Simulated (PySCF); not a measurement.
# C6N6V ([V(CN)6]3-): the cost of one run

Programs: PySCF 2.14.0, with routines of our own; each step states its level. All values are computed. Atoms count from 0.

## 1. The starting structure

13 atoms, charge -3, states of the metal's open shell are computed; geometry from: model start, shaken.

## 2. Optimising the geometry at PBE0-D3(BJ)/def2-SVP

The job: settings as JSON, then the geometry in Å.

```
{"job": {"xc": "PBE0", "basis": "def2-SVP", "d3": "d3bj", "grid": 1, "maxiter": 45, "solvent": "water", "kind": "geom"}, "charge": -3, "metal": "V", "open_shell": "d2"}
V      0.000020     0.004480    -0.004110
C     -0.013360    -0.006820     2.025130
N      0.000900     0.020100     3.197620
C     -0.009310     0.007350    -2.034650
N      0.001580    -0.013960    -3.205440
C      2.050430    -0.020160    -0.006860
N      3.176480    -0.019340    -0.027630
C     -2.043530    -0.019010     0.004070
N     -3.202650    -0.002800    -0.037750
C     -0.008080     2.039270     0.001700
N     -0.022950     3.197830    -0.014680
C     -0.012130    -2.024090    -0.012110
N     -0.000490    -3.191730    -0.008750
```

Run with:

```console
$ OMP_NUM_THREADS=1 python lf_run.py task.json out
```

This one command runs all jobs of the session in turn.

Q: Estimate the wall time and peak memory of this first job on 1 thread of Arm Neoverse V2, shared host.

About 7.4 min, with a peak of 1.4 GiB.
